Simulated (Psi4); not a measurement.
# TPSS/6-31G(d) (spherical functions) run of CH6AlNO (SMILES [CH3][Al]([NH2])[OH])

Aim: the energy change on altering one bond length of CH6AlNO at TPSS/6-31G* (spherical functions), from 2 runs. 

The results are computed with Psi4 1.11.

14 further runs of the same task are left out: 13 that didn't finish, 1 set aside as unsound or not needed.

### Step 1. The system as given

CH6AlNO: 10 atoms, total charge 0, spin state singlet. SMILES: `[CH3][Al]([NH2])[OH]`. Geometry: relaxed at PBE0-D4/def2-TZVP. This is one conformer, not always the lowest.

Bond lengths: C1–Al2 1.941 Å, Al2–N3 1.771 Å, Al2–O4 1.701 Å, C1–H5 1.094 Å, C1–H6 1.094 Å, C1–H7 1.093 Å, N3–H8 1.007 Å, N3–H9 1.006 Å, O4–H10 0.955 Å. Some angles: C1–Al2–N3 121.8°, C1–Al2–O4 118.1°, N3–Al2–O4 120.1°, Al2–C1–H5 111.0°, Al2–C1–H6 110.9°, Al2–C1–H7 112.4°, Al2–N3–H8 123.8°, Al2–N3–H9 126.3°, Al2–O4–H10 124.7°, H5–C1–H6 106.7°.

### Step 2. A single-point energy at TPSS/6-31G(d) (spherical functions)

job.py reads:

```python
import psi4

psi4.set_memory('2200 MB')
psi4.set_num_threads(1)
psi4.set_output_file('psi4.out', False)

mol = psi4.geometry("""
C
Al 1 1.94054
N 2 1.770936 1 121.77729
O 2 1.700709 3 120.13547 1 179.84048
H 1 1.093685 2 110.95664 4 54.93087
H 1 1.093892 5 106.70331 2 120.96385
H 1 1.092768 5 107.89139 6 115.5064
H 3 1.006985 2 123.81596 4 -179.92181
H 3 1.006483 8 109.89386 2 179.91628
H 4 0.954513 2 124.70489 3 -0.36498
symmetry c1
""")

psi4.set_options({
    'puream': True,
    'e_convergence': 1e-09,
    'd_convergence': 1e-08,
    'scf_type': 'pk',
    'dft_radial_points': 99,
    'dft_spherical_points': 590,
})

e_tot = psi4.energy("tpss/6-31G*", molecule=mol)
print('E =', round(e_tot, 9))
for k, v in sorted(psi4.core.scalar_variables().items()):
    print(f'{k:45s} {v:18.10f}')
```

Command:

```bash
$ python job.py
```

psi4.out (excerpt; [...] marks lines left out):

```text
[...]
  Running in c1 symmetry.
[...]
  Nuclear repulsion =  157.806073312178654
[...]
  Multiplicity = 1
[...]
  Nalpha       = 20
  Nbeta        = 20
[...]
    Number of basis functions: 72
[...]
   @RKS iter   1:  -413.44473321234341   -5.87818e-02   1.83822e-02 ADIIS/DIIS
[...]
   @RKS iter  12:  -414.22535622876120   -6.82121e-13   1.89878e-09 DIIS
[...]
    Orbital Energies [Eh]
    ---------------------
    Doubly Occupied:
       1A    -55.590281     2A    -18.868126     3A    -14.075267
       4A     -9.955545     5A     -3.949869     6A     -2.523210
       7A     -2.518015     8A     -2.515638     9A     -0.887891
      10A     -0.757648    11A     -0.615011    12A     -0.437086
      13A     -0.425442    14A     -0.365395    15A     -0.342985
      16A     -0.340633    17A     -0.264200    18A     -0.254003
      19A     -0.252617    20A     -0.203342
[...]
  @RKS Final Energy:  -414.22535622876120
   => Energetics <=
    Nuclear Repulsion Energy =            157.8060733121786541
    One-Electron Energy =                -885.0583985799237325
    Two-Electron Energy =                 355.0476825132220711
    DFT Exchange-Correlation Energy =     -42.0207134742382280
    Empirical Dispersion Energy =           0.0000000000000000
    VV10 Nonlocal Energy =                  0.0000000000000000
    Total Energy =                       -414.2253562287611999
[...]
 Multipole Moments:
 ------------------------------------------------------------------------------------
     Multipole            Electronic (a.u.)      Nuclear  (a.u.)        Total (a.u.)
 ------------------------------------------------------------------------------------
 L = 1.  Multiply by 2.5417464519 to convert [e a0] to [Debye]
 Dipole X            :          0.0067416           -0.0115845           -0.0048428
 Dipole Y            :          1.6377908           -2.2361443           -0.5983535
 Dipole Z            :          3.1746393           -2.6250580            0.5495813
 Magnitude           :                                                    0.8124592
[...]
```

On the terminal:

```text
E = -414.225356229
CURRENT ENERGY                                   -414.2253562288
CURRENT REFERENCE ENERGY                         -414.2253562288
DD SOLVATION ENERGY                                 0.0000000000
DFT FUNCTIONAL TOTAL ENERGY                      -414.2253562288
DFT TOTAL ENERGY                                 -414.2253562288
DFT VV10 ENERGY                                     0.0000000000
DFT XC ENERGY                                     -42.0207134742
GRID ELECTRONS ALPHA                               19.9999998824
GRID ELECTRONS BETA                                19.9999998824
GRID ELECTRONS TOTAL                               39.9999997648
NUCLEAR REPULSION ENERGY                          157.8060733122
ONE-ELECTRON ENERGY                              -885.0583985799
PCM POLARIZATION ENERGY                             0.0000000000
PE ENERGY                                           0.0000000000
SCF ITERATION ENERGY                             -414.2253562288
SCF ITERATIONS                                     12.0000000000
SCF TOTAL ENERGY                                 -414.2253562288
TWO-ELECTRON ENERGY                               355.0476825132
XC GRID RADIAL POINTS                              99.0000000000
XC GRID SPHERICAL POINTS                          590.0000000000
XC GRID TOTAL POINTS                           555426.0000000000
```

Run time: 60 s. Hardware: 1 thread of Intel Xeon Platinum 8259CL at 2.50GHz (Skylake/Cascade Lake), shared host; peak memory 1.5 GiB.

### Step 3. The distorted shape at the same level

ch6alno.inp reads:

```
memory 2200 MB

molecule {
  0 1
  C     -0.959111     0.885407     0.724389
  Al     0.657289    -0.185793     0.650389
  N      0.794689    -1.727393     1.511089
  O      1.962989     0.397507    -0.270111
  H     -1.627800     1.276900    -1.085300
  H     -0.767511     1.849607     1.204189
  H     -1.760811     0.391607     1.278989
  H      0.057389    -2.124793     2.070089
  H      1.598489    -2.332993     1.523789
  H      2.802089    -0.047293    -0.365811
  symmetry c1
  no_reorient
  no_com
}

set basis 6-31G*
set puream true
set e_convergence 1e-09
set d_convergence 1e-08
set scf_type pk
set dft_radial_points 99
set dft_spherical_points 590

e, wfn = energy("tpss", return_wfn=True)
oeprop(wfn, "QUADRUPOLE", "WIBERG_LOWDIN_INDICES", "MAYER_INDICES", title="TPSS")
```

Command:

```bash
$ psi4 ch6alno.inp ch6alno.out -n 1
```

ch6alno.out (excerpt; [...] marks lines left out):

```text
[...]
  Running in c1 symmetry.
[...]
  Nuclear repulsion =  155.451656528048090
[...]
  Multiplicity = 1
[...]
  Nalpha       = 20
  Nbeta        = 20
[...]
    Number of basis functions: 72
[...]
   @RKS iter   1:  -413.15947175775852    3.45044e-02   1.91087e-02 DIIS/ADIIS
[...]
   @RKS iter  13:  -414.10580455700813   -2.84217e-13   3.22416e-09 DIIS
[...]
    Orbital Energies [Eh]
    ---------------------
    Doubly Occupied:
       1A    -55.600057     2A    -18.870554     3A    -14.082733
       4A    -10.013277     5A     -3.959171     6A     -2.532433
       7A     -2.527275     8A     -2.525119     9A     -0.890283
      10A     -0.764665    11A     -0.604954    12A     -0.439862
      13A     -0.432239    14A     -0.372509    15A     -0.357295
      16A     -0.282844    17A     -0.266479    18A     -0.258090
      19A     -0.240624    20A     -0.209645
[...]
  @RKS Final Energy:  -414.10580455700813
   => Energetics <=
    Nuclear Repulsion Energy =            155.4516565280480904
    One-Electron Energy =                -880.0486200425418701
    Two-Electron Energy =                 352.3434926052825631
    DFT Exchange-Correlation Energy =     -41.8523336477968684
    Empirical Dispersion Energy =           0.0000000000000000
    VV10 Nonlocal Energy =                  0.0000000000000000
    Total Energy =                       -414.1058045570081276
[...]
 Multipole Moments:
 ------------------------------------------------------------------------------------
     Multipole            Electronic (a.u.)      Nuclear  (a.u.)        Total (a.u.)
 ------------------------------------------------------------------------------------
 L = 1.  Multiply by 2.5417464519 to convert [e a0] to [Debye]
 Dipole X            :        -45.6672342           46.0312170            0.3639828
 Dipole Y            :         12.3968923          -13.2309685           -0.8340762
 Dipole Z            :        -48.1086883           48.8382162            0.7295279
 Magnitude           :                                                    1.1663522
 L = 2.  Multiply by 1.3450342976 to convert [e a0^2] to [Debye ang]
 Quadrupole XX       :       -245.8467566          225.4501921          -20.3965645
 Quadrupole XY       :         63.0003733          -65.0681730           -2.0677997
[...]
```

Run time: 64 s. Hardware: 1 thread of Intel Xeon Platinum 8259CL at 2.50GHz (Skylake/Cascade Lake), shared host; peak memory 1.4 GiB.

### Step 4. What came out

At TPSS/6-31G* (spherical functions):

```
                                                         quantity          value
                                        first shape: total energy  -414.22536 Eh
                                       first shape: dipole moment         2.07 D
                                         first shape: HOMO energy       -5.53 eV
                                         first shape: LUMO energy       -0.03 eV
                                       first shape: HOMO–LUMO gap        5.50 eV
                                    distorted shape: total energy  -414.10580 Eh
                                   distorted shape: dipole moment         2.96 D
                                     distorted shape: HOMO energy       -5.70 eV
                                     distorted shape: LUMO energy       -2.30 eV
                                   distorted shape: HOMO–LUMO gap        3.40 eV
energy change with the C1–H5 bond stretched from 1.094 to 1.969 Å       3.253 eV
```

In words: With the C1–H5 bond stretched from 1.094 to 1.969 Å the energy rises by 3.25 eV (75 kcal/mol). The first shape isn't relaxed at this level, so the change isn't measured from a minimum.
